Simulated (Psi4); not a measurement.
**r2SCAN/def2-TZVP (core potential, sweep point 3) run of FRb (RbF)**

What is the vertical ionisation energy of FRb (RbF) at r2SCAN/def2-TZVP (core potential, sweep point 3)? 

The calculation is run with Psi4 1.11.

## 1. The molecule

The species is FRb (2 atoms), typed as a singlet with charge 0. As SMILES, `[F][Rb]`. Geometry: a GFN2-xTB relaxation, a rough one for these elements and not checked as a minimum.

Bond lengths: F1–Rb2 2.198 Å.

## 2. The energy at r2SCAN/def2-TZVP (core potential, sweep point 3)

calc.in

```
memory 1600 MB

molecule geom {
  F      0.000000     0.000000     0.000000
  Rb     0.000000     0.000000     2.197590
  symmetry c1
}

set globals {
  basis def2-TZVP
  puream true
  scf_type pk
  dft_radial_points 99
  dft_spherical_points 590
}

energy('r2scan')
```

Run with:

```bash
psi4 -i calc.in -o calc.out -n 1
```

calc.out (excerpt; [...] marks lines left out):

```text
[...]
    !!!  WARNING: ECP capability is in beta. Please check occupations closely.  !!!
[...]
  Running in c1 symmetry.
[...]
  Nuclear repulsion =   19.504709278923730
[...]
  Multiplicity = 1
[...]
  Nalpha       = 9
  Nbeta        = 9
[...]
    Number of basis functions: 64
[...]
   @RKS iter   1:  -123.81137331394667   -5.71675e-01   1.10142e-02 ADIIS/DIIS
[...]
   @RKS iter   9:  -123.99527215056187   -1.43953e-09   4.11272e-08 DIIS
[...]
    Orbital Energies [Eh]
    ---------------------
    Doubly Occupied:
       1A    -24.257367     2A     -1.199501     3A     -0.900473
       4A     -0.583048     5A     -0.583048     6A     -0.564531
       7A     -0.180650     8A     -0.180650     9A     -0.171362
[...]
  @RKS Final Energy:  -123.99527215056187
   => Energetics <=
    Nuclear Repulsion Energy =             19.5047092789237304
    One-Electron Energy =                -220.5100736766784166
    Two-Electron Energy =                  91.3191390643687555
    DFT Exchange-Correlation Energy =     -14.3090468171759611
    Empirical Dispersion Energy =           0.0000000000000000
    VV10 Nonlocal Energy =                  0.0000000000000000
    Total Energy =                       -123.9952721505618740
[...]
 Multipole Moments:
 ------------------------------------------------------------------------------------
     Multipole            Electronic (a.u.)      Nuclear  (a.u.)        Total (a.u.)
 ------------------------------------------------------------------------------------
 L = 1.  Multiply by 2.5417464519 to convert [e a0] to [Debye]
 Dipole X            :          0.0000000            0.0000000            0.0000000
 Dipole Y            :          0.0000000            0.0000000            0.0000000
 Dipole Z            :         26.9017723          -23.7084696            3.1933027
 Magnitude           :                                                    3.1933027
[...]
```

Run time: 11 s. Hardware: 1 thread of AMD EPYC 7R43 (Zen 3), shared host; peak memory 0.66 GiB.

## 3. The doublet cation at the same level

calc.dat

```
memory 1600 mb

molecule mol {
  1 2
  F      0.000000     0.000000     0.000000
  Rb     0.000000     0.000000     2.197590
  units angstrom
  symmetry c1
}

set {
  basis                def2-TZVP
  reference            uks
  puream               true
  scf_type             pk
  dft_radial_points    99
  dft_spherical_points 590
  maxiter              150
}

result, w = energy("r2scan", return_wfn=True)
```

Run with:

```bash
psi4 -n 1 calc.dat calc.out
```

calc.out (excerpt; [...] marks lines left out):

```text
[...]
    !!!  WARNING: ECP capability is in beta. Please check occupations closely.  !!!
[...]
  Running in c1 symmetry.
[...]
  Nuclear repulsion =   19.504709278923730
[...]
  Multiplicity = 2
[...]
  Nalpha       = 9
  Nbeta        = 8
[...]
    Number of basis functions: 64
[...]
   @UKS iter   1:  -123.63218365436362   -3.92486e-01   3.39938e-03 DIIS/ADIIS
[...]
   @UKS iter   8:  -123.65203314448146   -2.91851e-09   2.36477e-07 DIIS
[...]
   @S^2 Observed:                7.525098982E-01
[...]
  @UKS Final Energy:  -123.65203314448146
   => Energetics <=
    Nuclear Repulsion Energy =             19.5047092789237304
    One-Electron Energy =                -213.8365973870742494
    Two-Electron Energy =                  84.6584816539695879
    DFT Exchange-Correlation Energy =     -13.9786266903005512
    Empirical Dispersion Energy =           0.0000000000000000
    VV10 Nonlocal Energy =                  0.0000000000000000
    Total Energy =                       -123.6520331444814644
[...]
 Multipole Moments:
 ------------------------------------------------------------------------------------
     Multipole            Electronic (a.u.)      Nuclear  (a.u.)        Total (a.u.)
 ------------------------------------------------------------------------------------
 L = 1.  Multiply by 2.5417464519 to convert [e a0] to [Debye]
 Dipole X            :          0.0000001            0.0000000            0.0000001
 Dipole Y            :          0.0000004            0.0000000            0.0000004
 Dipole Z            :         24.4608959          -23.7084696            0.7524263
 Magnitude           :                                                    0.7524263
[...]
```

Wall time 14 s (1 thread of AMD EPYC 7R43 (Zen 3), shared host); peak memory 0.67 GiB.

## 4. What came out

At r2SCAN/def2-TZVP (core potential, sweep point 3):

| quantity | value |
| --- | --- |
| singlet FRb: total energy | -123.99527 Eh |
| singlet FRb: dipole moment | 8.12 D |
| singlet FRb: HOMO energy | -4.66 eV |
| singlet FRb: LUMO energy | -0.82 eV |
| singlet FRb: HOMO–LUMO gap | 3.84 eV |
| doublet cation: total energy | -123.65203 Eh |
| doublet cation: HOMO energy (highest over α and β) | -16.79 eV |
| doublet cation: LUMO energy (lowest over α and β) | -13.98 eV |
| doublet cation: ⟨S²⟩ | 0.753 |
| vertical ionisation energy (to the doublet cation) | 9.340 eV |

The vertical ionisation energy comes to 9.34 eV (901 kJ/mol). The negative HOMO energy of the first species, 4.66 eV, lies 4.68 eV below that difference.
